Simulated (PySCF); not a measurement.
**Ways to converge the SCF of I2**

Aim: find out which solver settings change the answer for I2.

Computed with PySCF 2.14.0. Level: method and basis as typed in the scripts.

5 further runs of the same task are left out: 3 for a known fault of the program, 2 that didn't finish.

## Step 1: The starting structure

I2: 2 atoms, charge 0, spin multiplicity 1.

Bond lengths: I1–I2 3.013 Å.

## Step 2: The run that the others are compared with

Contents of input.py:

```python
from pyscf import gto, scf

mol = gto.M(
    atom='I 0 0 0; I 0 0 3.013',
    basis='def2-svp',
    ecp={'I': 'def2-svp'},
    charge=0,
    spin=0,
    verbose=3,
)
mf = scf.RHF(mol)
mf.kernel()
mf.dip_moment()
print('orbital energies (hartree):', mf.mo_energy[..., max(0, mol.nelec[1]-3):mol.nelec[0]+3].round(4))
```

Started as:

```console
OMP_NUM_THREADS=1 python input.py
```

Its log is not repeated here.

Base result: E(SCF) = -593.300560 Eh, μ = 0.00 D.

The bond length is a typed value, not an optimised one.

## Step 3: Convergence threshold 1e-05 hartree

Run 1 changes convergence threshold: default → 1e-05 hartree.

input.py, as its differences from that of step 2:

```diff
@@ -11,2 +11,3 @@
 mf = scf.RHF(mol)
+mf.conv_tol = 1e-05
 mf.kernel()
```

Started as:

```console
OMP_NUM_THREADS=1 python input.py
```

What it wrote:

```text
converged SCF energy = -593.30056003247
Dipole moment(X, Y, Z, Debye):  0.00000, -0.00000, -0.00000
orbital energies (hartree): [-0.4216 -0.376  -0.376  -0.0735  0.3867  0.4502]
```

Run time: 0.79 s. Hardware: 1 thread of Arm Neoverse V2, shared host; peak memory 0.13 GiB.

Result: E(SCF) = -593.300560 Eh (no change), μ = 0.00 D.

## Step 4: Initial guess 1e

Run 2 changes initial guess: minao → 1e.

input.py, as its differences from that of step 2:

```diff
@@ -11,2 +11,3 @@
 mf = scf.RHF(mol)
+mf.init_guess = '1e'
 mf.kernel()
```

Started as:

```console
OMP_NUM_THREADS=1 python input.py
```

What it wrote:

```text
converged SCF energy = -593.300560039436
Dipole moment(X, Y, Z, Debye): -0.00000,  0.00000, -0.00000
orbital energies (hartree): [-0.4216 -0.376  -0.376  -0.0735  0.3867  0.4502]
```

Wall time 0.84 s (1 thread of Arm Neoverse V2, shared host).

This run: E(SCF) = -593.300560 Eh (no change), μ = 0.00 D.

## Step 5: Point-group symmetry on

Run 3 changes point-group symmetry: off → on.

input.py, as its differences from that of step 2:

```diff
@@ -8,2 +8,3 @@
     spin=0,
+    symmetry=True,
     verbose=3,
```

Started as:

```console
OMP_NUM_THREADS=1 python input.py
```

What it wrote:

```text
converged SCF energy = -593.300560039435
Dipole moment(X, Y, Z, Debye):  0.00000,  0.00000, -0.00000
orbital energies (hartree): [-0.4216 -0.376  -0.376  -0.0735  0.3867  0.4502]
```

It took 0.78 s on 1 thread of Arm Neoverse V2, shared host.

Outcome: E(SCF) = -593.300560 Eh (no change), μ = 0.00 D.

## Step 6: Side by side

| run | E(SCF) (hartree) | from base (eV) |
| --- | --- | --- |
| base | -593.300560 | 0 |
| convergence threshold 1e-05 hartree | -593.300560 | 0.0000 |
| initial guess 1e | -593.300560 | 0.0000 |
| point-group symmetry on | -593.300560 | 0.0000 |

Wall time on 1 thread of Arm Neoverse V2, shared host, start-up included: base 0.86 s; convergence threshold 1e-05 hartree 0.79 s; initial guess 1e 0.84 s; point-group symmetry on 0.78 s.

With convergence threshold 1e-05 hartree or initial guess 1e or point-group symmetry on the SCF ends at the base energy.
